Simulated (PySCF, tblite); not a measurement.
# BBr3: Lewis adducts, NMR shifts, part 2 of 3

tblite 0.8.0 and PySCF 2.14.0. Atoms count from 0.

### 17 Single point (BBr₃F−): wB97X-D3(BJ)/ma-def2-TZVP in benzonitrile

Geometry: PBE0-D3(BJ)/ma-def2-SVP.

Job settings and geometry (Å):

```
{"job": {"kind": "sp", "xc": "wB97X", "basis": "ma-def2-TZVP", "d3": "d3bj", "grid": 2, "solvent": "benzonitrile"}, "charge": -1, "multiplicity": 1}
Br     1.874335    -0.451614    -0.362181
B     -0.008717     0.148992     0.174598
Br    -0.637559     1.620511    -1.104330
Br    -1.291081    -1.445096     0.055993
F      0.009103     0.626734     1.451851
```

Log:

```text
final grid: 62040 points
cycle   1  E = -7847.3254830833  dE = -6.373e-04  |g| = 2.078e-02  |ddm| = 1.553e-01
cycle   2  E = -7847.3255551506  dE = -7.207e-05  |g| = 1.492e-02  |ddm| = 6.383e-02
cycle   3  E = -7847.3256161457  dE = -6.100e-05  |g| = 2.101e-03  |ddm| = 1.385e-02
cycle   4  E = -7847.3256182029  dE = -2.057e-06  |g| = 1.022e-03  |ddm| = 1.122e-02
cycle   5  E = -7847.3256183969  dE = -1.940e-07  |g| = 1.705e-04  |ddm| = 3.190e-03
cycle   6  E = -7847.3256184064  dE = -9.490e-09  |g| = 8.638e-05  |ddm| = 6.631e-04
converged SCF energy = -7847.3256184064
```

It took 12 s on 1 thread of Arm Neoverse V1, shared host; peak memory 1.1 GiB.

### 18 Single point (F−): wB97X-D3(BJ)/ma-def2-TZVP in benzonitrile

Geometry: atom.

Job settings and geometry (Å):

```
{"job": {"kind": "sp", "xc": "wB97X", "basis": "ma-def2-TZVP", "d3": "d3bj", "grid": 2, "solvent": "benzonitrile"}, "charge": -1, "multiplicity": 1}
F      0.000000     0.000000     0.000000
```

Log:

```text
final grid: 11608 points
cycle   1  E = -100.0364840769  dE = -1.099e-03  |g| = 3.688e-02  |ddm| = 9.828e-02
cycle   2  E = -100.0364576234  dE =  2.645e-05  |g| = 4.288e-02  |ddm| = 3.444e-02
cycle   3  E = -100.0367102121  dE = -2.526e-04  |g| = 3.528e-03  |ddm| = 1.566e-02
cycle   4  E = -100.0367136378  dE = -3.426e-06  |g| = 9.231e-05  |ddm| = 6.103e-03
cycle   5  E = -100.0367136391  dE = -1.302e-09  |g| = 6.004e-06  |ddm| = 6.815e-05
converged SCF energy = -100.0367136391
```

It took 0.11 s on 1 thread of Arm Neoverse V1, shared host.

### 19 Optimising the geometry with GFN2-xTB

This step treats BBr₃Cl−, `Cl[B-](Br)(Br)Br`.

Job settings and geometry (Å):

```
{"job": {"kind": "relax", "xc": "GFN2-xTB", "basis": "xTB"}, "charge": -1, "multiplicity": 1}
Br     1.886600    -0.357000    -0.295200
B     -0.005600     0.011300    -0.252100
Br    -0.638400     1.698400    -0.746000
Br    -1.200500    -1.333100     0.330900
Cl     0.002800    -0.826800    -1.987600
```

Log:

```text
step      E/eV     max force
  0    -499.76169    4.333
  1    -500.50026    3.239
  2    -501.76891    1.575
  3    -501.89433    1.188
  4    -502.01084    1.007
  5    -502.12436    0.823
  6    -502.18570    0.540
  7    -502.20864    0.474
  8    -502.21665    0.426
  9    -502.22468    0.216
 10    -502.22747    0.078
 11    -502.22795    0.053
 12    -502.22813    0.046
 13    -502.22845    0.042
 14    -502.22872    0.030
 15    -502.22886    0.026
 16    -502.22889    0.019
 17    -502.22891    0.014
 18    -502.22893    0.011
 19    -502.22895    0.010
```

Along the way:

```
step  energy from step 0 (eV)  largest force (eV/Å)
   0                   0.0000                4.3327
   1                  -0.7386                3.2385
   2                  -2.0072                1.5754
   3                  -2.1326                1.1877
   4                  -2.2491                1.0071
   5                  -2.3627                0.8231
   6                  -2.4240                0.5400
   7                  -2.4470                0.4743
   8                  -2.4550                0.4256
   9                  -2.4630                0.2160
  10                  -2.4658                0.0780
  11                  -2.4663                0.0535
  12                  -2.4664                0.0457
  13                  -2.4668                0.0422
  14                  -2.4670                0.0299
  15                  -2.4672                0.0257
  16                  -2.4672                0.0186
  17                  -2.4672                0.0136
  18                  -2.4672                0.0111
  19                  -2.4673                0.0104
```

Distances of close pairs at the start and the end, largest changes first:

```
  bond  before (Å)  after (Å)  change (Å)
B1–Br2       1.868      2.007      +0.139
B1–Br3       1.891      2.008      +0.117
Br0–B1       1.928      2.008      +0.080
B1–Cl4       1.927      1.904      -0.024
```

The next job starts from the end point, and lists it.

### 20 Vibrational analysis with GFN2-xTB

Job settings and geometry (Å):

```
{"job": {"kind": "ir", "xc": "GFN2-xTB", "basis": "xTB"}, "charge": -1, "multiplicity": 1}
Br     1.908140    -0.257004     0.030910
B      0.007181    -0.169192    -0.611371
Br    -0.611776     1.740436    -0.599503
Br    -1.159642    -1.255477     0.609544
Cl    -0.098944    -0.865908    -2.379603
```

Log:

```text
mode    cm-1     km/mol
  1     114.4      1.76
  2     114.5      1.79
  3     168.1      9.43
  4     168.3      9.32
  5     169.0      9.74
  6     290.5      2.60
  7     487.1     78.25
  8     512.4     24.75
  9     513.3     24.60
ZPE 15.178  H(298)-E 36.504  G(298)-E -73.940 kJ/mol  S 370.43 J/(mol K)
```

The strongest bands and the atoms that carry them (share of the mass-weighted mode):

```
cm⁻¹  km/mol                                   atoms
 114     1.8  Br2 33 %, Br0 25 %, Br3 23 %, Cl4 18 %
 168     9.4  Cl4 40 %, Br2 31 %, Br0 16 %, Br3 13 %
 168     9.3            Cl4 41 %, Br0 28 %, Br3 27 %
 169     9.7  Br2 31 %, Br3 26 %, Br0 22 %, Cl4 20 %
 290     2.6  Cl4 58 %, Br3 12 %, Br0 12 %, Br2 12 %
 487    78.2                       B1 89 %, Cl4 10 %
 512    24.8                                 B1 95 %
 513    24.6                                 B1 95 %
```

### 21 Relaxing the molecule at PBE0-D3(BJ)/ma-def2-SVP

This step treats BBr₃Cl−, `Cl[B-](Br)(Br)Br`.

Job settings and geometry (Å):

```
{"job": {"xc": "PBE0", "basis": "ma-def2-SVP", "d3": "d3bj", "grid": 1, "kind": "geom"}, "charge": -1, "multiplicity": 1}
Br     1.908140    -0.257004     0.030910
B      0.007181    -0.169192    -0.611371
Br    -0.611776     1.740436    -0.599503
Br    -1.159642    -1.255477     0.609544
Cl    -0.098944    -0.865908    -2.379603
```

Log:

```text
step   0  E = -8205.61994296  max force = 0.012165
step   1  E = -8205.61639568  max force = 0.021061
step   2  E = -8205.61962410  max force = 0.013803
step   3  E = -8205.62081400  max force = 0.004856
step   4  E = -8205.62090127  max force = 0.001026
step   5  E = -8205.62090962  max force = 0.000194
optimisation converged
```

Run time: 78 s. Hardware: 1 thread of Arm Neoverse V1, shared host; peak memory 0.7 GiB.

The steps of the relaxation: (the energy doesn't fall at every step)

```
step  energy from step 0 (eV)  largest force component (eV/Å)
   0                   0.0000                          0.6255
   1                   0.0965                          1.0830
   2                   0.0087                          0.7098
   3                  -0.0237                          0.2497
   4                  -0.0261                          0.0528
   5                  -0.0263                          0.0100
```

Distances of close pairs at the start and the end, largest changes first:

```
  bond  before (Å)  after (Å)  change (Å)
B1–Cl4       1.904      1.850      -0.053
Br0–B1       2.008      2.035      +0.026
B1–Br2       2.007      2.033      +0.026
B1–Br3       2.008      2.033      +0.025
```

The end geometry stands in the next job.

```
                         at the end point                value
  point group (found at 0.08 Å tolerance)                  C3v
rotational constants (GHz, main isotopes)  0.801, 0.800, 0.583
```

### 22 Single point (BBr₃Cl−): wB97X-D3(BJ)/ma-def2-TZVP

Geometry: PBE0-D3(BJ)/ma-def2-SVP.

Job settings and geometry (Å):

```
{"job": {"kind": "sp", "xc": "wB97X", "basis": "ma-def2-TZVP", "d3": "d3bj", "grid": 2}, "charge": -1, "multiplicity": 1}
Br     0.633908     0.012542     1.329686
B      0.043262    -0.164981    -0.609100
Br    -1.058099     1.465904    -1.119873
Br    -1.097377    -1.835523    -0.811016
Cl     1.526645    -0.289349    -1.708140
```

Log:

```text
coarse grid: 33496 points
cycle   1  E = -8207.4885869813  dE = -2.812e+00  |g| = 5.734e-01  |ddm| = 2.097e+00
cycle   2  E = -8207.5125326364  dE = -2.395e-02  |g| = 4.725e-01  |ddm| = 7.706e-01
cycle   3  E = -8207.5625639123  dE = -5.003e-02  |g| = 9.572e-02  |ddm| = 3.560e-01
cycle   4  E = -8207.5647830497  dE = -2.219e-03  |g| = 1.933e-02  |ddm| = 7.803e-02
cycle   5  E = -8207.5649392749  dE = -1.562e-04  |g| = 6.393e-03  |ddm| = 4.195e-02
cycle   6  E = -8207.5649527337  dE = -1.346e-05  |g| = 1.524e-03  |ddm| = 1.354e-02
cycle   7  E = -8207.5649536666  dE = -9.329e-07  |g| = 3.852e-04  |ddm| = 4.270e-03
final grid: 62176 points
cycle   8  E = -8207.5649268679  dE = -9.421e-08  |g| = 2.435e-04  |ddm| = 1.705e-03
cycle   9  E = -8207.5649268803  dE = -1.234e-08  |g| = 1.527e-04  |ddm| = 4.560e-04
cycle  10  E = -8207.5649268832  dE = -2.981e-09  |g| = 2.547e-05  |ddm| = 1.283e-04
converged SCF energy = -8207.5649268832
```

Run time: 18 s. Hardware: 1 thread of Arm Neoverse V1, shared host; peak memory 1.1 GiB.

### 23 Single point (BBr3Cl−): wB97X-D3(BJ)/ma-def2-TZVP in benzonitrile

Geometry: PBE0-D3(BJ)/ma-def2-SVP.

Job settings and geometry (Å):

```
{"job": {"kind": "sp", "xc": "wB97X", "basis": "ma-def2-TZVP", "d3": "d3bj", "grid": 2, "solvent": "benzonitrile"}, "charge": -1, "multiplicity": 1}
Br     0.633908     0.012542     1.329686
B      0.043262    -0.164981    -0.609100
Br    -1.058099     1.465904    -1.119873
Br    -1.097377    -1.835523    -0.811016
Cl     1.526645    -0.289349    -1.708140
```

Log:

```text
final grid: 62176 points
cycle   1  E = -8207.6359764926  dE = -6.324e-04  |g| = 2.482e-02  |ddm| = 1.454e-01
cycle   2  E = -8207.6360285035  dE = -5.201e-05  |g| = 2.168e-02  |ddm| = 5.535e-02
cycle   3  E = -8207.6361573390  dE = -1.288e-04  |g| = 2.160e-03  |ddm| = 1.619e-02
cycle   4  E = -8207.6361593165  dE = -1.978e-06  |g| = 9.945e-04  |ddm| = 7.650e-03
cycle   5  E = -8207.6361595051  dE = -1.886e-07  |g| = 1.338e-04  |ddm| = 2.477e-03
cycle   6  E = -8207.6361595127  dE = -7.592e-09  |g| = 3.298e-05  |ddm| = 4.523e-04
converged SCF energy = -8207.6361595127
```

Run time: 13 s. Hardware: 1 thread of Arm Neoverse V1, shared host; peak memory 1.2 GiB.

### 24 Single point (Cl−): wB97X-D3(BJ)/ma-def2-TZVP in benzonitrile

Geometry: atom.

Job settings and geometry (Å):

```
{"job": {"kind": "sp", "xc": "wB97X", "basis": "ma-def2-TZVP", "d3": "d3bj", "grid": 2, "solvent": "benzonitrile"}, "charge": -1, "multiplicity": 1}
Cl     0.000000     0.000000     0.000000
```

Log:

```text
final grid: 11752 points
cycle   1  E = -460.3981706232  dE = -1.745e-03  |g| = 2.266e-02  |ddm| = 1.338e-01
cycle   2  E = -460.3983507342  dE = -1.801e-04  |g| = 1.220e-02  |ddm| = 5.435e-02
cycle   3  E = -460.3983832035  dE = -3.247e-05  |g| = 2.669e-03  |ddm| = 1.110e-02
cycle   4  E = -460.3983873338  dE = -4.130e-06  |g| = 4.731e-04  |ddm| = 8.883e-03
cycle   5  E = -460.3983874097  dE = -7.599e-08  |g| = 5.665e-06  |ddm| = 1.146e-03
cycle   6  E = -460.3983874098  dE = -1.489e-11  |g| = 9.131e-07  |ddm| = 1.141e-05
converged SCF energy = -460.3983874098
```

Run time: 0.15 s. Hardware: 1 thread of Arm Neoverse V1, shared host.

### 25 Geometry optimisation with GFN2-xTB

This step treats C₂H₆BBr₃O, `BrB(Br)Br.COC`.

Job settings and geometry (Å):

```
{"job": {"kind": "relax", "xc": "GFN2-xTB", "basis": "xTB"}, "charge": 0, "multiplicity": 1}
Br     1.886600    -0.357000    -0.295200
B     -0.005600     0.011300    -0.252100
Br    -0.638400     1.698400    -0.746000
Br    -1.200500    -1.333100     0.330900
O     -0.099400     0.509700     1.268700
C      0.983800     0.567300     2.114600
C     -1.285400     0.960300     1.824600
H      1.887300     0.210000     1.584900
H      1.205700     1.597000     2.463700
H      0.832400    -0.067500     3.024800
H     -1.574000     0.337700     2.708400
H     -2.089100     0.863800     1.081600
H     -1.228900     2.013900     2.178100
```

Log:

```text
step      E/eV     max force
  0    -676.93276    4.115
  1    -677.81333    2.930
  2    -678.77762    1.381
  3    -679.07799    1.041
  4    -679.24018    0.813
  5    -679.31222    0.755
  6    -679.38373    0.617
  7    -679.44754    0.731
  8    -679.48537    0.572
  9    -679.50461    0.365
 10    -679.51855    0.298
 11    -679.53446    0.366
 12    -679.55484    0.420
 13    -679.57165    0.312
 14    -679.58142    0.288
 15    -679.58846    0.213
 16    -679.59415    0.173
 17    -679.59761    0.208
 18    -679.60219    0.226
 19    -679.60863    0.285
 20    -679.61690    0.352
 21    -679.62408    0.263
 22    -679.62763    0.110
 23    -679.62909    0.106
 24    -679.63024    0.088
 25    -679.63150    0.099
 26    -679.63256    0.102
 27    -679.63343    0.089
 28    -679.63432    0.081
 29    -679.63530    0.086
 30    -679.63605    0.062
 31    -679.63641    0.051
 32    -679.63661    0.043
 33    -679.63680    0.037
 34    -679.63696    0.032
 35    -679.63709    0.026
 36    -679.63720    0.026
 37    -679.63732    0.033
 38    -679.63749    0.038
 39    -679.63770    0.040
 40    -679.63795    0.039
 41    -679.63829    0.053
 42    -679.63880    0.067
 43    -679.63948    0.085
 44    -679.64033    0.085
 45    -679.64136    0.070
 46    -679.64244    0.070
 47    -679.64340    0.077
 48    -679.64417    0.075
 49    -679.64503    0.095
 50    -679.64670    0.119
 51    -679.64550    0.302
 52    -679.65279    0.202
 53    -679.65765    0.177
 54    -679.64219    0.635
 55    -679.66624    0.128
 56    -679.66957    0.127
 57    -679.67432    0.231
 58    -679.67691    0.141
 59    -679.68031    0.123
 60    -679.68290    0.127
 61    -679.68566    0.151
 62    -679.68807    0.118
 63    -679.68997    0.087
 64    -679.69129    0.091
 65    -679.69245    0.109
 66    -679.69377    0.102
 67    -679.69487    0.071
 68    -679.69551    0.062
 69    -679.69592    0.052
 70    -679.69630    0.046
 71    -679.69663    0.042
 72    -679.69689    0.043
 73    -679.69718    0.053
 74    -679.69767    0.072
 75    -679.69854    0.106
 76    -679.69986    0.129
 77    -679.70155    0.133
 78    -679.70348    0.125
 79    -679.70565    0.122
 80    -679.70791    0.096
 81    -679.70974    0.089
 82    -679.71111    0.107
 83    -679.71259    0.103
 84    -679.71445    0.141
 85    -679.71671    0.110
 86    -679.71867    0.096
 87    -679.71988    0.075
 88    -679.72051    0.064
 89    -679.72144    0.065
 90    -679.72261    0.071
 91    -679.72361    0.066
 92    -679.72422    0.072
 93    -679.72465    0.060
 94    -679.72511    0.050
 95    -679.72560    0.043
 96    -679.72597    0.044
 97    -679.72614    0.030
 98    -679.72625    0.032
 99    -679.72642    0.036
100    -679.72666    0.031
101    -679.72686    0.032
102    -679.72699    0.032
103    -679.72711    0.029
104    -679.72731    0.029
105    -679.72761    0.034
106    -679.72797    0.041
107    -679.72824    0.042
108    -679.72840    0.034
109    -679.72852    0.022
110    -679.72864    0.022
111    -679.72878    0.026
112    -679.72894    0.035
113    -679.72917    0.042
114    -679.72952    0.042
115    -679.73009    0.054
116    -679.73090    0.078
117    -679.73172    0.063
118    -679.73263    0.052
119    -679.73295    0.053
120    -679.73320    0.031
121    -679.73335    0.027
122    -679.73343    0.021
123    -679.73347    0.016
124    -679.73350    0.010
```

The steps of the relaxation: (not every step is listed)

```
step  energy from step 0 (eV)  largest force (eV/Å)
   0                   0.0000                4.1153
   1                  -0.8806                2.9300
   2                  -1.8449                1.3808
   3                  -2.1452                1.0411
   4                  -2.3074                0.8128
   5                  -2.3795                0.7550
   6                  -2.4510                0.6175
   7                  -2.5148                0.7313
   8                  -2.5526                0.5723
  19                  -2.6759                0.2847
  30                  -2.7033                0.0622
  41                  -2.7055                0.0530
  52                  -2.7200                0.2019
  63                  -2.7572                0.0867
  74                  -2.7649                0.0717
  85                  -2.7840                0.1101
  96                  -2.7932                0.0442
 107                  -2.7955                0.0418
 118                  -2.7999                0.0519
 119                  -2.8002                0.0528
 120                  -2.8004                0.0311
 121                  -2.8006                0.0266
 122                  -2.8007                0.0206
 123                  -2.8007                0.0158
 124                  -2.8007                0.0098
```

Close pairs (by a distance rule), those that changed most:

```
  bond  before (Å)  after (Å)  change (Å)
 B1–O4       1.603      1.800      +0.197
B1–Br2       1.868      1.946      +0.078
B1–Br3       1.891      1.955      +0.064
 O4–C5       1.376      1.429      +0.054
 O4–C6       1.385      1.429      +0.044
 C5–H9       1.120      1.094      -0.026
C6–H10       1.119      1.094      -0.025
C6–H12       1.113      1.090      -0.022
```

The final coordinates are the input of the step that follows.

### 26 Vibrational analysis with GFN2-xTB

Job settings and geometry (Å):

```
{"job": {"kind": "ir", "xc": "GFN2-xTB", "basis": "xTB"}, "charge": 0, "multiplicity": 1}
Br     1.842277    -0.089389    -0.787369
B     -0.009397    -0.046378    -0.189210
Br    -1.183822     0.954601    -1.374737
Br    -0.720978    -1.749863     0.453776
O      0.051528     0.966348     1.297658
C      0.961137     0.503500     2.298369
C     -1.223416     1.256931     1.874799
H      1.937323     0.350887     1.840936
H      1.045366     1.269669     3.069360
H      0.612719    -0.432458     2.745304
H     -1.674184     0.357849     2.305806
H     -1.873801     1.659958     1.100269
H     -1.090270     2.010105     2.652061
```

Log:

```text
mode    cm-1     km/mol
  1      53.5      0.08
  2     107.8     33.36
  3     110.6      4.31
  4     124.2     26.19
  5     141.6      6.80
  6     157.1      7.93
  7     188.9      0.07
  8     200.5      2.64
  9     226.0     75.87
 10     286.0      0.01
 11     291.1    136.14
 12     356.7      6.48
 13     465.9      6.37
 14     602.6     41.29
 15     630.7     32.54
 16     906.0     49.50
 17    1035.2     26.14
 18    1092.8      7.53
 19    1112.8     11.00
 20    1155.3     10.09
 21    1200.4      1.57
 22    1405.5     13.89
 23    1418.8     28.87
 24    1447.9      1.38
 25    1457.5      8.13
 26    1461.0     36.39
 27    1469.8     16.78
 28    2971.3      9.70
 29    2972.0      6.10
 30    3012.0      6.53
 31    3015.1     12.90
 32    3040.1      0.38
 33    3041.6      2.75
ZPE 222.258  H(298)-E 252.874  G(298)-E 122.061 kJ/mol  S 438.75 J/(mol K)
```

The strongest bands and the atoms that carry them (share of the mass-weighted mode):

```
cm⁻¹  km/mol                                  atoms
 108    33.4    Br3 25 %, O4 17 %, C5 13 %, C6 13 %
 226    75.9  Br3 24 %, B1 23 %, Br2 22 %, Br0 22 %
 291   136.1                                B1 49 %
 603    41.3                                B1 92 %
 631    32.5                                B1 93 %
 906    49.5              C6 27 %, C5 27 %, O4 25 %
1419    28.9   H10 18 %, H9 17 %, H11 17 %, H7 16 %
1461    36.4   H9 21 %, H11 19 %, H7 17 %, H10 16 %
```

### 27 Optimising the geometry at PBE0-D3(BJ)/ma-def2-SVP

This step treats C2H6BBr3O, `BrB(Br)Br.COC`.

Settings changed since step 26:

```diff
@@ -1,2 +1,2 @@
-{"job": {"kind": "ir", "xc": "GFN2-xTB", "basis": "xTB"}, "charge": 0, "multiplicity": 1}
+{"job": {"xc": "PBE0", "basis": "ma-def2-SVP", "d3": "d3bj", "grid": 1, "kind": "geom"}, "charge": 0, "multiplicity": 1}
 Br     1.842277    -0.089389    -0.787369
```

Log:

```text
step   0  E = -7900.31495179  max force = 0.012719
step   1  E = -7900.30898450  max force = 0.058718
step   2  E = -7900.31858330  max force = 0.008773
step   3  E = -7900.31952015  max force = 0.002842
step   4  E = -7900.31954597  max force = 0.000404
step   5  E = -7900.31954404  max force = 0.000368
optimisation converged
```

Wall time 3.3 min (1 thread of Arm Neoverse V1, shared host); peak memory 1.2 GiB.

Step by step: (the energy doesn't fall at every step)

```
step  energy from step 0 (eV)  largest force component (eV/Å)
   0                   0.0000                          0.6540
   1                   0.1624                          3.0194
   2                  -0.0988                          0.4511
   3                  -0.1243                          0.1461
   4                  -0.1250                          0.0208
   5                  -0.1250                          0.0189
```

Close pairs (by a distance rule), those that changed most:

```
  bond  before (Å)  after (Å)  change (Å)
 B1–O4       1.800      1.608      -0.192
B1–Br3       1.955      2.000      +0.045
B1–Br2       1.946      1.985      +0.039
Br0–B1       1.946      1.985      +0.039
 O4–C6       1.429      1.444      +0.015
 O4–C5       1.429      1.444      +0.015
 C5–H8       1.090      1.096      +0.006
C6–H12       1.090      1.096      +0.006
```

The final coordinates are the input of the step that follows.

```
                         at the end point                value
  point group (found at 0.08 Å tolerance)                   Cs
rotational constants (GHz, main isotopes)  0.698, 0.687, 0.543
                        dipole moment (D)                 6.37
```

[end of part 2 of 3]
